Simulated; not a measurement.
**SbTe2O3: from a guess to a relaxed structure**

The task: take a trial cell of SbTe2O3 to zero force and stress.

Method: DFT PBE, scalar-relativistic, plane waves, PAW.

1 further run of the same task is left out (it didn't finish).

### Step 1. The starting structure

It takes space group I4/mmm (No. 139, tetragonal). The conventional cell has a = 4.916 Å, b = 4.916 Å, c = 6.695 Å, α = 90.00°, β = 90.00°, γ = 90.00°. Sb (site symmetry 4/mmm) is surrounded by 4 O at 2.46 Å and 8 Te at 2.97 Å. Te (site symmetry -4m2) has 2 O at 1.67 Å in its first shell of neighbours. O (site symmetry mmm) has 2 Te at 1.67 Å and 2 Sb at 2.46 Å and 2 O at 2.46 Å in its first shell of neighbours. Around O (site symmetry 4/mmm) lie 4 O at 2.46 Å.

As a file:

```cif
data_structure
_symmetry_space_group_name_H-M 'P 1'
_symmetry_Int_Tables_number 1
_cell_length_a 4.8259
_cell_length_b 4.8259
_cell_length_c 4.8259
_cell_angle_alpha 118.765
_cell_angle_beta 118.765
_cell_angle_gamma 92.153
_cell_volume 80.90
loop_
_atom_site_label
_atom_site_type_symbol
_atom_site_fract_x
_atom_site_fract_y
_atom_site_fract_z
_atom_site_occupancy
Sb1 Sb 0.00000 0.00000 0.00000 1
Te1 Te 0.75000 0.25000 0.50000 1
Te2 Te 0.25000 0.75000 0.50000 1
O1 O 0.50000 0.00000 0.50000 1
O2 O 0.00000 0.50000 0.50000 1
O3 O 0.50000 0.50000 0.00000 1
```

Recipe of the guess: random cell by space group and Wyckoff sites (I4/mmm, No. 139). Its size is a rough estimate.

### Step 2. Probe: one point on a coarse mesh

input.yaml reads:

```yaml
crystal:
  lattice:
    - [-2.45786533, 2.45786533, 3.34771023]
    - [2.45786533, -2.45786533, 3.34771023]
    - [2.45786533, 2.45786533, -3.34771023]
  atoms:
    - { symbol: Sb, position: [0.0, 0.0, 0.0] }
    - { symbol: Te, position: [0.75, 0.25, 0.5] }
    - { symbol: Te, position: [0.25, 0.75, 0.5] }
    - { symbol: O, position: [0.5, 0.0, 0.5] }
    - { symbol: O, position: [0.0, 0.5, 0.5] }
    - { symbol: O, position: [0.5, 0.5, 0.0] }
basis:
  ecutwfc: 420
kpoints:
  mp_grid: { grid: [6, 6, 6] }
hamiltonian:
  xc: pbe
scf:
  occupations: { method: gaussian, width: 0.1 }
  lower_state_search: "off"
output:
  forces: true
  stress: true
  eigenvalues: true
```

Launch:

```
$ dft run input.yaml --threads 1 --pin off --max-ram 2560MiB --backend cpu --events-out ev --progress --plain --runs-dir out
```

Log, cut to the lines that bear on the results:

```text
Warning: RAYON_NUM_THREADS=1 ignored (pool sized by the plan → 1); use --threads N
[...]
Pseudopotentials: kind: paw
Pseudopotential: Sb, paw, valence charge 15, recommended cutoff 420 eV (normal), Sb.paw
Pseudopotential: Te, paw, valence charge 16, recommended cutoff 420 eV (normal), Te.paw
Pseudopotential: O, paw, valence charge 6, recommended cutoff 420 eV (normal), O.paw
Functional definition: PBE
[...]
Crystal: 6 atoms, lattice volume = 80.895 Å³
Basis set: ecut = 420 eV, 1575 PW (Γ), exchange–correlation on 72×72×72 points (8 copies of the dense FFT grid, shifted against one another)
Bands: 39, of which v1, the nominal top of the filled ones, is band 33 counted from 1 (32 counted from 0)
Symmetry: 16 space group operations
[...]
SCF converged after 9 iterations
Free energy (F): -22124.756594 eV
[...]
E sigma→0 (E₀):  -22124.741279 eV
Entropy (-TS):   -0.030630 eV (-5.105 meV/atom)
Fermi energy:    15.163611 eV
[...]
--- Forces (eV/Å), atoms counted from 1 ---
  atom   1  Sb    -0.00000000     0.00000000     0.00000000
  atom   2  Te    -0.00000000    -0.00000000     0.00000000
  atom   3  Te     0.00000000     0.00000000    -0.00000000
  atom   4  O     -0.00000000     0.00000000     0.00000000
  atom   5  O      0.00000000    -0.00000000    -0.00000000
  atom   6  O      0.00000000    -0.00000000     0.00000000
[...]
--- Stress (GPa, compression-positive) ---
       29.170813       0.000000      -0.000000
        0.000000      29.170813      -0.000000
       -0.000000      -0.000000     220.905495
  P = ⅓ Tr σ = 93.0824 GPa (930.824 kbar)
--- Band table (eV; the first three rows and the last of 30) ---
[...]
```

Run time: 12 s. Hardware: 1 thread of Intel Xeon at 2.50GHz (Skylake/Cascade Lake), shared host; peak memory 0.42 GiB.

From the probe: pressure 93.1 GPa, largest force 0.00 eV/Å, gap on this mesh none (metal). A cheap, loose relaxation comes first.

(Continued in part 2 of 3.)
